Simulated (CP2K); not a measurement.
# triplet CH5FOSi: levels of theory compared

Wanted: a comparison of 4 runs (AM1, PM3, PM6, GFN1-xTB) of triplet CH5FOSi. 

The calculation is run with CP2K 2026.2.

4 further runs of the same task are left out: 2 that didn't finish, 2 set aside as unsound or not needed. Runs told in other sessions of the task aren't counted.

**1. The molecule**

CH5FOSi: 9 atoms, total charge 0, spin state triplet. SMILES of the parent species: `C[SiH](O)F`. Geometry: relaxed at PBE0-D4/def2-TZVP. This is one conformer, not always the lowest. That shape belongs to the parent species and isn't relaxed for this state.

Bond lengths: C1–Si2 1.851 Å, Si2–O3 1.634 Å, Si2–F4 1.601 Å, C1–H5 1.093 Å, C1–H6 1.093 Å, C1–H7 1.093 Å, Si2–H8 1.477 Å, O3–H9 0.958 Å. Some angles: C1–Si2–O3 113.2°, C1–Si2–F4 107.2°, O3–Si2–F4 109.7°, C1–Si2–H8 113.7°, O3–Si2–H8 105.4°, F4–Si2–H8 107.6°, Si2–C1–H5 110.5°, Si2–C1–H6 110.6°, Si2–C1–H7 111.4°, Si2–O3–H9 119.0°.

**2. The energy at AM1 (run 1)**

mol.inp reads:

```
&FORCE_EVAL
    METHOD Quickstep
    &DFT
        MULTIPLICITY 3
        SPIN_POLARIZED T
        ! Quickstep
        &QS
            METHOD AM1
            EPS_DEFAULT 1.0E-10
            &SE
                &COULOMB
                    CUTOFF [angstrom] 50
                    RC_RANGE [angstrom] 0
                &END
                &EXCHANGE
                    CUTOFF [angstrom] 50
                    RC_RANGE [angstrom] 0
                &END
            &END
        &END
        ! cluster boundary conditions
        &POISSON
            PERIODIC NONE
            POISSON_SOLVER ANALYTIC
        &END
        ! self-consistent field
        &SCF
            SCF_GUESS ATOMIC
            EPS_SCF 1.0E-07
            MAX_SCF 40
            &OT
                MINIMIZER CG
                PRECONDITIONER FULL_SINGLE_INVERSE
            &END
            &OUTER_SCF
                EPS_SCF 1.0E-07
                MAX_SCF 10
            &END
        &END
        &PRINT
            &MOMENTS
                PERIODIC F
                REFERENCE COM
                MAX_MOMENT 1
            &END
            &MO_CUBES
                NLUMO 3
                NHOMO -1
                WRITE_CUBE F
            &END
            &HIRSHFELD OFF
            &END
        &END
    &END
    ! structure
    &SUBSYS
        &CELL
            ABC 11.5 10.6 10.8
            PERIODIC NONE
        &END
        &COORD
            C     -1.059200     0.382700     0.202100
            Si     0.598700    -0.059400    -0.491700
            O      1.699800    -0.426000     0.658800
            F      0.386100    -1.319200    -1.457200
            H     -1.759300     0.624200    -0.601500
            H     -0.982100     1.251700     0.860100
            H     -1.484000    -0.445000     0.776700
            H      1.214000     1.018000    -1.292600
            H      1.474600    -1.073100     1.328200
        &END
        &TOPOLOGY
            &CENTER_COORDINATES
            &END
        &END
    &END
&END
&GLOBAL
    PROJECT mol
    RUN_TYPE ENERGY
    PRINT_LEVEL MEDIUM
&END
```

Run with:

```console
$ OMP_NUM_THREADS=1 cp2k.psmp -i mol.inp > mol.out 2>&1
```

Output:

```text
CP2K| version string:                                       CP2K version 2026.2
[...]
 GLOBAL| Method name                                                        CP2K
[...]
 GLOBAL| Run type                                                         ENERGY
[...]
                             - Atoms:                                          9
[...]
                             - Spherical basis functions:                     21
[...]
 Number of electrons:                                                         14
[...]
     1 OT CG       0.80E-01    0.0     0.20768442       -35.0124848417 -3.50E+01
[...]
    29 OT CG       0.44E+00    0.0     0.00000009       -39.8670229368 -2.00E-12
  *** SCF run converged in    29 steps ***
  Core-core repulsion energy [eV]:                           1611.75364019969334
  Core Hamiltonian energy [eV]:                             -1806.70477809934596
  Two-electron integral energy [eV]:                        -1779.77145290497265
  Electronic energy [eV]:                                   -2696.59050455183205
  Total energy [eV]:                                        -1084.83686435213895
  Atomic reference energy [eV]:                              1081.99915231675664
  Heat of formation [kcal/mol]:                               -65.43919930982625
[...]
 SE_DIPOLE| Moment [Debye]          2.52912952      -0.41020641      -1.94904204
 SE_DIPOLE| Derivative [a.u.]       0.00000000       0.00000000       0.00000000
 *** WARNING in qs_scf_post_se.F:140 :: Printing of MO cube files not ***
 *** implemented for Semi-Empirical method.                           ***
 ENERGY| Total FORCE_EVAL ( QS ) energy [hartree]            -39.867022936827190
[...]
```

Run time: 1.8 s. Hardware: 1 thread of Arm Neoverse V1, shared host; peak memory 0.14 GiB.

**3. The energy at PM3 (run 2)**

qs.inp reads:

```
&force_eval
   method QS
   &dft
      multiplicity 3
      uks T
      # Quickstep
      &qs
         method PM3
         eps_default 1.0E-10
         &se
            &coulomb
               cutoff [angstrom] 50
               rc_range [angstrom] 0
            &end
            &exchange
               cutoff [angstrom] 50
               rc_range [angstrom] 0
            &end
         &end
      &end
      &poisson
         periodic NONE
         poisson_solver ANALYTIC
      &end
      # SCF settings
      &scf
         scf_guess ATOMIC
         eps_scf 1.0E-07
         max_scf 30
         &ot
            minimizer CG
            preconditioner FULL_SINGLE_INVERSE
         &end
         &outer_scf
            eps_scf 1.0E-07
            max_scf 10
         &end
      &end
      # extra output
      &print
         &moments
            periodic F
            reference COM
            max_moment 1
         &end
         &mo_cubes
            nlumo 5
            nhomo -1
            write_cube F
         &end
         &hirshfeld OFF
         &end
      &end
   &end
   &subsys
      &cell
         abc 15.5 14.6 14.8
         periodic NONE
      &end
      &coord
         C     -1.059200     0.382700     0.202100
         Si     0.598700    -0.059400    -0.491700
         O      1.699800    -0.426000     0.658800
         F      0.386100    -1.319200    -1.457200
         H     -1.759300     0.624200    -0.601500
         H     -0.982100     1.251700     0.860100
         H     -1.484000    -0.445000     0.776700
         H      1.214000     1.018000    -1.292600
         H      1.474600    -1.073100     1.328200
      &end
      &topology
         &center_coordinates
         &end
      &end
   &end
&end

&global
   project_name qs
   run_type ENERGY
   print_level MEDIUM
&end
```

Run with:

```console
$ OMP_NUM_THREADS=1 cp2k.psmp qs.inp > qs.out
```

Output:

```text
CP2K| version string:                                       CP2K version 2026.2
[...]
 GLOBAL| Method name                                                        CP2K
[...]
 GLOBAL| Run type                                                         ENERGY
[...]
                             - Atoms:                                          9
[...]
                             - Spherical basis functions:                     21
[...]
 Number of electrons:                                                         14
[...]
     1 OT CG       0.80E-01    0.0     0.18416852       -32.5352911109 -3.25E+01
[...]
    23 OT CG       0.60E+00    0.0     0.00000009       -36.8034588321 -3.23E-12
  *** SCF run converged in    23 steps ***
  Core-core repulsion energy [eV]:                           1480.53671187388113
  Core Hamiltonian energy [eV]:                             -1659.50853864554665
  Two-electron integral energy [eV]:                        -1645.00243751288099
  Electronic energy [eV]:                                   -2482.00975740198737
  Total energy [eV]:                                        -1001.47304552810613
  Atomic reference energy [eV]:                               998.05348981675627
  Heat of formation [kcal/mol]:                               -78.85683429324020
[...]
 SE_DIPOLE| Moment [Debye]          1.40962935      -0.07108313      -1.58534460
 SE_DIPOLE| Derivative [a.u.]       0.00000000       0.00000000       0.00000000
 *** WARNING in qs_scf_post_se.F:140 :: Printing of MO cube files not ***
 *** implemented for Semi-Empirical method.                           ***
 ENERGY| Total FORCE_EVAL ( QS ) energy [hartree]            -36.803458832058325
[...]
```

Run time: 1.4 s. Hardware: 1 thread of Arm Neoverse V1, shared host; peak memory 0.14 GiB.

Run 3 isn't shown in full; the table further down has it.

**4. The energy at GFN1-xTB (run 4)**

molecule.xyz reads:

```xyz
9

C     -1.059200     0.382700     0.202100
Si     0.598700    -0.059400    -0.491700
O      1.699800    -0.426000     0.658800
F      0.386100    -1.319200    -1.457200
H     -1.759300     0.624200    -0.601500
H     -0.982100     1.251700     0.860100
H     -1.484000    -0.445000     0.776700
H      1.214000     1.018000    -1.292600
H      1.474600    -1.073100     1.328200
```

mol.inp reads:

```
&GLOBAL
  PROJECT_NAME mol
  RUN_TYPE ENERGY
  PRINT_LEVEL MEDIUM
&END GLOBAL
&FORCE_EVAL
  METHOD QUICKSTEP
  &DFT
    MULTIPLICITY 3
    SPIN_POLARIZED T
    # Quickstep
    &QS
      METHOD XTB
      EPS_DEFAULT 1.0E-10
      &XTB
        GFN_TYPE 1
        CHECK_ATOMIC_CHARGES F
      &END XTB
    &END QS
    # isolated system
    &POISSON
      PERIODIC NONE
      POISSON_SOLVER ANALYTIC
    &END POISSON
    &SCF
      SCF_GUESS ATOMIC
      EPS_SCF 1.0E-06
      MAX_SCF 40
      &OT
        MINIMIZER CG
        PRECONDITIONER FULL_SINGLE_INVERSE
      &END OT
      &OUTER_SCF
        EPS_SCF 1.0E-06
        MAX_SCF 10
      &END OUTER_SCF
    &END SCF
    &PRINT
      &MOMENTS
        PERIODIC F
        REFERENCE COM
        MAX_MOMENT 1
      &END MOMENTS
      &MO_CUBES
        NLUMO 3
        NHOMO -1
        WRITE_CUBE F
      &END MO_CUBES
      &HIRSHFELD OFF
      &END HIRSHFELD
    &END PRINT
  &END DFT
  &SUBSYS
    &CELL
      ABC 19.5 18.6 18.8
      PERIODIC NONE
    &END CELL
    &TOPOLOGY
      COORD_FILE_NAME molecule.xyz
      COORD_FILE_FORMAT XYZ
      &CENTER_COORDINATES
      &END CENTER_COORDINATES
    &END TOPOLOGY
  &END SUBSYS
&END FORCE_EVAL
```

Run with:

```console
$ OMP_NUM_THREADS=1 cp2k.psmp -i mol.inp > mol.out 2>&1
```

Output:

```text
CP2K| version string:                                       CP2K version 2026.2
[...]
 GLOBAL| Method name                                                        CP2K
[...]
 GLOBAL| Run type                                                         ENERGY
[...]
                             - Atoms:                                          9
[...]
                             - Spherical basis functions:                     31
[...]
 Number of electrons:                                                         14
[...]
     1 OT CG       0.80E-01    0.0     0.07797470       -16.1317807060 -1.61E+01
[...]
     7 OT CG       0.16E+00    0.0     0.00000097       -16.3612136653 -1.26E-10
  *** SCF run converged in     7 steps ***
[...]
 TB_DIPOLE| Moment [Debye]          0.21216035       0.60614706       0.28887987
 TB_DIPOLE| Derivative [a.u.]       0.00000000       0.00000000       0.00000000
[...]
 ENERGY| Total FORCE_EVAL ( QS ) energy [hartree]            -16.361213665329348
[...]
```

Run time: 1.4 s. Hardware: 1 thread of Arm Neoverse V1, shared host; peak memory 0.15 GiB.

**5. The series**

| run | level | iteration cap | cell | energy (Eh) | dipole moment (D) | heat of formation (kcal/mol) | wall time |
| --- | --- | --- | --- | --- | --- | --- | --- |
| 1 | AM1 | 40 | (11.5, 10.6, 10.8) | -39.867023 | 3.22 | -65.4 | 1.8 s |
| 2 | PM3 | 30 | (15.5, 14.6, 14.8) | -36.803459 | 2.12 | -78.9 | 1.4 s |
| 3 | PM6 | 80 | (13.5, 12.6, 12.8) | -37.651718 | 4.37 | -59.9 | 0.43 s |
| 4 | GFN1-xTB | 40 | (19.5, 18.6, 18.8) | -16.361214 | 0.70 | – | 1.4 s |

**6. Outcome**

| quantity | value |
| --- | --- |
| run 4: total energy | -16.36121 Eh |
| run 4: dipole moment (from atomic charges alone) | 0.70 D |
| run 4: HOMO energy (highest over α and β) | -3.66 eV |
| run 4: dispersion energy | -5.89 kJ/mol |

What this shows: The dipole moment (its size) runs from 0.70 D (GFN1-xTB) to 4.37 D (PM6). Some of these are taken from atomic charges alone. Force-field and semi-empirical energies have zeros of their own, so their totals don't compare. All runs together took 5.1 s, the longest 1.8 s.
